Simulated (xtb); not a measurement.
# C4H13NSi (SiMe3(NHMe)) at GFN0-xTB, part 2 of 2

xtb 6.7.1.

## 3. The distorted shape

Contents of .CHRG:

```
0
```

Contents of .UHF:

```
0
```

Contents of coord:

```
$coord
     -0.522942020742      1.580393075834     -0.341961060060  si
     -0.384349506762      1.537250628408      3.257381392253  c
     -2.256973609959      1.343685981463      4.070606132725  h
      0.436490829992      3.268334244872      3.989650265546  h
      0.757971038314     -0.018901040699      3.951477797828  h
      2.864770002875      1.657796257898     -1.616090002328  c
      3.881820603149      3.324950439566     -0.987680476845  h
      2.894986723608      1.658495456564     -3.669296333995  h
      4.459243428063     -0.802339917994     -0.673385007249  h
     -2.332978394692      4.440210106536     -1.547436252220  c
     -2.369128855456      4.505103301656     -3.596617467242  h
     -1.461909137546      6.175734579392     -0.892948506217  h
     -4.273084617800      4.430912654003     -0.887506094978  h
     -2.275190569801     -1.015202448124     -1.289186280029  n
     -1.577465890066     -3.598193498830     -0.743735731417  c
     -3.208979837023     -0.887608140189     -2.946872933812  h
     -0.203634997464     -4.359053928388     -2.094984396830  h
     -0.744247847196     -3.677127359055      1.131836344536  h
     -3.250780578900     -4.804386786917     -0.769228136838  h
$end
```

On the command line:

```bash
xtb coord --grad --gfn 0 > xtb.out
```

What it wrote:

```text
* xtb version 6.7.1
   ID    Z sym.   atoms
    1   14 si     1
    2    6 c      2, 6, 10, 15
    3    1 h      3-5, 7-9, 11-13, 16-19
    4    7 n      14

           -------------------------------------------------
          |                Calculation Setup                |
           -------------------------------------------------

          program call               : xtb coord --grad --gfn 0
          coordinate file            : coord
          omp threads                :                     1

molecular fragmentation (1/2 indicates fragments):
1111111121111111111
# atoms in fragment 1/2:    18     1
 fragment masses (1/2) :      102.23        1.01
CMA distance (Bohr)    :   5.453
constraining FC (au)   :  0.0500

           -------------------------------------------------
          |                 G F N 0 - x T B                 |
           -------------------------------------------------

      * Hamiltonian:
        H0-scaling (s, p, d)           2.000000    2.486800    2.270000
        zeta-weighting                 1.000000
      * Dispersion:
        s8                             2.850000
        a1                             0.800000
        a2                             4.600000
        s9                             0.000000
      * Repulsion:
        kExp                           1.500000
        rExp                           1.000000
      * Coulomb:
        alpha                          0.000000
        third order                    atomic
        anisotropic                    false
      * Polar bond correction:
        rad-shift                      0.053700
        strength                      -0.012900
        en-exp                         3.484700
        en-scale                       0.509700

          ...................................................
          :                      SETUP                      :
          :.................................................:
          :  # basis functions                  56          :
          :  # atomic orbitals                  55          :
          :  # shells                           39          :
          :  # electrons                        38          :
          :  electronic temp.          300.0000000     K    :
          :  accuracy                    1.0000000          :
          :  -> integral cutoff          0.2500000E+02      :
          :  -> integral neglect         0.1000000E-07      :
          ...................................................
  Checking positiv definite overlap ...  done.

         #    Occupation            Energy/Eh            Energy/eV
      -------------------------------------------------------------
         1        2.0000           -0.6919687             -18.8294
       ...           ...                  ...                  ...
        13        2.0000           -0.5212745             -14.1846
        14        2.0000           -0.5129406             -13.9578
        15        2.0000           -0.4912449             -13.3675
        16        2.0000           -0.4760231             -12.9532
        17        2.0000           -0.4431498             -12.0587
        18        2.0000           -0.4388351             -11.9413
        19        2.0000           -0.4264563             -11.6045 (HOMO)
        20                         -0.2741188              -7.4592 (LUMO)
        21                         -0.1948547              -5.3023
        22                         -0.1895623              -5.1583
        23                         -0.1766537              -4.8070
        24                         -0.1595444              -4.3414
       ...                                ...                  ...
        55                          0.6571576              17.8822
      -------------------------------------------------------------
                  HL-Gap            0.1523376 Eh            4.1453 eV
             Fermi-level            0.0000000 Eh            0.0000 eV

 EHT (total)                   0 d,  0 h,  0 min,  0.007 sec
 EHT setup                      ...        0 min,  0.000 sec (  2.720%)
 Coordination number            ...        0 min,  0.000 sec (  0.842%)
 EEQ model density              ...        0 min,  0.000 sec (  1.269%)
 D4 Dispersion                  ...        0 min,  0.000 sec (  3.563%)
 Integral evaluation            ...        0 min,  0.002 sec ( 31.557%)
 Cholesky factorization         ...        0 min,  0.000 sec (  0.914%)
 Zeroth order Hamiltonian       ...        0 min,  0.001 sec ( 10.274%)
 Gradient calculation           ...        0 min,  0.003 sec ( 46.762%)

         :::::::::::::::::::::::::::::::::::::::::::::::::::::
         ::                     SUMMARY                     ::
         :::::::::::::::::::::::::::::::::::::::::::::::::::::
         :: total energy             -20.371773894801 Eh    ::
         :: gradient norm              0.089853845615 Eh/a0 ::
         :: HOMO-LUMO gap              4.145316619599 eV    ::
         ::.................................................::
         :: H0 energy                -20.500921395633 Eh    ::
         :: repulsion energy           0.297881855516 Eh    ::
         :: electrostat energy        -0.149682211844 Eh    ::
         :: -> Gsolv                   0.000000000000 Eh    ::
         ::    -> Gsasa                0.000000000000 Eh    ::
         ::    -> Gshift               0.000000000000 Eh    ::
         :: dispersion energy         -0.006357507100 Eh    ::
         :: short-range corr.         -0.012694635739 Eh    ::
         :: add. restraining           0.000000000000 Eh    ::
         :: total charge               0.000000000000 e     ::
         :::::::::::::::::::::::::::::::::::::::::::::::::::::

           -------------------------------------------------
          |                Property Printout                |
           -------------------------------------------------

    * Orbital Energies and Occupations

         #    Occupation            Energy/Eh            Energy/eV
      -------------------------------------------------------------
         1        2.0000           -0.6919687             -18.8294
       ...           ...                  ...                  ...
         7        2.0000           -0.5467528             -14.8779
         8        2.0000           -0.5377179             -14.6320
         9        2.0000           -0.5297499             -14.4152
        10        2.0000           -0.5290743             -14.3968
        11        2.0000           -0.5261598             -14.3175
        12        2.0000           -0.5238448             -14.2545
        13        2.0000           -0.5212745             -14.1846
        14        2.0000           -0.5129406             -13.9578
        15        2.0000           -0.4912449             -13.3675
        16        2.0000           -0.4760231             -12.9532
        17        2.0000           -0.4431498             -12.0587
        18        2.0000           -0.4388351             -11.9413
        19        2.0000           -0.4264563             -11.6045 (HOMO)
        20                         -0.2741188              -7.4592 (LUMO)
        21                         -0.1948547              -5.3023
        22                         -0.1895623              -5.1583
        23                         -0.1766537              -4.8070
        24                         -0.1595444              -4.3414
        25                         -0.1524349              -4.1480
        26                         -0.1476559              -4.0179
        27                         -0.1366307              -3.7179
        28                         -0.1285249              -3.4973
        29                         -0.1114508              -3.0327
        30                         -0.0980052              -2.6669
       ...                                ...                  ...
        55                          0.6571576              17.8822
      -------------------------------------------------------------
                  HL-Gap            0.1523376 Eh            4.1453 eV
             Fermi-level            0.0000000 Eh            0.0000 eV

     #   Z          covCN         q      C6AA      α(0)
     1  14 si       3.469     0.795   131.474    21.498
     2   6 c        3.649    -0.634    41.085     9.309
     3   1 h        0.925     0.187     1.169     1.691
     4   1 h        0.925     0.159     1.334     1.806
     5   1 h        0.925     0.176     1.230     1.734
     6   6 c        2.783    -0.626    51.778    11.749
     7   1 h        0.925     0.182     1.196     1.710
     8   1 h        0.925     0.193     1.135     1.666
     9   1 h        0.061     0.072     5.120     4.136
    10   6 c        3.650    -0.665    42.322     9.447
    11   1 h        0.925     0.174     1.238     1.740
    12   1 h        0.925     0.165     1.294     1.779
    13   1 h        0.925     0.189     1.156     1.682
    14   7 n        2.588    -1.006    50.950    10.686
    15   6 c        3.709     0.107    21.197     6.657
    16   1 h        0.861     0.366     0.546     1.158
    17   1 h        0.924     0.046     2.371     2.408
    18   1 h        0.925     0.065     2.138     2.286
    19   1 h        0.924     0.055     2.258     2.350

 Mol. C6AA /au·bohr⁶  :       3524.415522
 Mol. C8AA /au·bohr⁸  :     101321.104223
 Mol. α(0) /au        :         95.491924

Wiberg/Mayer (AO) data.
largest (>0.10) Wiberg bond orders for each atom

 ---------------------------------------------------------------------------
     #   Z sym  total        # sym  WBO       # sym  WBO       # sym  WBO
 ---------------------------------------------------------------------------
     1  14 si   4.139 --    10 c    0.966     2 c    0.962    14 n    0.961
                             6 c    0.957
     2   6 c    3.902 --     4 h    0.962     1 si   0.962     3 h    0.961
                             5 h    0.961
     3   1 h    0.984 --     2 c    0.961
     4   1 h    0.984 --     2 c    0.962
     5   1 h    0.984 --     2 c    0.961
     6   6 c    3.847 --     7 h    0.974     8 h    0.971     1 si   0.957
                             9 h    0.882
     7   1 h    0.992 --     6 c    0.974
     8   1 h    0.993 --     6 c    0.971
     9   1 h    0.952 --     6 c    0.882
    10   6 c    3.908 --     1 si   0.966    11 h    0.960    13 h    0.960
                            12 h    0.960
    11   1 h    0.984 --    10 c    0.960
    12   1 h    0.984 --    10 c    0.960
    13   1 h    0.982 --    10 c    0.960
    14   7 n    2.973 --    15 c    0.983     1 si   0.961    16 h    0.960
    15   6 c    3.945 --    14 n    0.983    19 h    0.982    17 h    0.980
                            18 h    0.979
    16   1 h    0.972 --    14 n    0.960
    17   1 h    0.987 --    15 c    0.980
    18   1 h    0.985 --    15 c    0.979
    19   1 h    0.991 --    15 c    0.982
 ---------------------------------------------------------------------------

Topologies differ in total number of bonds
Writing topology from bond orders to xtbtopo.mol

 dipole moment from electron density (au)
     X       Y       Z
  -0.0844   0.3872  -0.4623  total (Debye):    1.548

           -------------------------------------------------
          | TOTAL ENERGY              -20.371773894801 Eh   |
          | GRADIENT NORM               0.089853845615 Eh/α |
          | HOMO-LUMO GAP               4.145316619599 eV   |
           -------------------------------------------------

------------------------------------------------------------------------
------------------------------------------------------------------------
 total:
 * wall-time:     0 d,  0 h,  0 min,  0.020 sec
 *  cpu-time:     0 d,  0 h,  0 min,  0.020 sec
 * ratio c/w:     1.000 speedup
 SCF:
 * wall-time:     0 d,  0 h,  0 min,  0.007 sec
 *  cpu-time:     0 d,  0 h,  0 min,  0.007 sec
 * ratio c/w:     1.000 speedup
```

Standard error:

```text
normal termination of xtb
```

Wall time 0.046 s (1 thread of Intel Xeon Platinum 8259CL at 2.50GHz (Skylake/Cascade Lake), shared host).

## 4. Summary of results

What follows sums up all 2 parts.

At GFN0-xTB:

| quantity | value |
| --- | --- |
| first shape: total energy | -20.43249 Eh |
| first shape: dipole moment | 0.94 D |
| first shape: HOMO energy | -11.60 eV |
| first shape: LUMO energy | -5.31 eV |
| first shape: HOMO–LUMO gap | 6.29 eV |
| first shape: dispersion energy | -15.72 kJ/mol |
| first shape: largest force on an atom | 0.897 eV/Å |
| first shape: mean polarisability (D4 model) | 91.1 bohr³ |
| distorted shape: total energy | -20.37177 Eh |
| distorted shape: dipole moment | 1.55 D |
| distorted shape: HOMO energy | -11.60 eV |
| distorted shape: LUMO energy | -7.46 eV |
| distorted shape: HOMO–LUMO gap | 4.15 eV |
| distorted shape: dispersion energy | -16.69 kJ/mol |
| distorted shape: largest force on an atom | 3.718 eV/Å |
| distorted shape: mean polarisability (D4 model) | 95.5 bohr³ |
| energy change with the C6–H9 bond stretched from 1.086 to 1.630 Å | 1.652 eV |

What this shows: With the C6–H9 bond stretched from 1.086 to 1.630 Å the energy rises by 1.65 eV (38 kcal/mol). The first shape isn't relaxed at this level, so the change isn't measured from a minimum. The largest force (first shape) is 0.90 eV/Å: the shape isn't a stationary point for this species at this level.
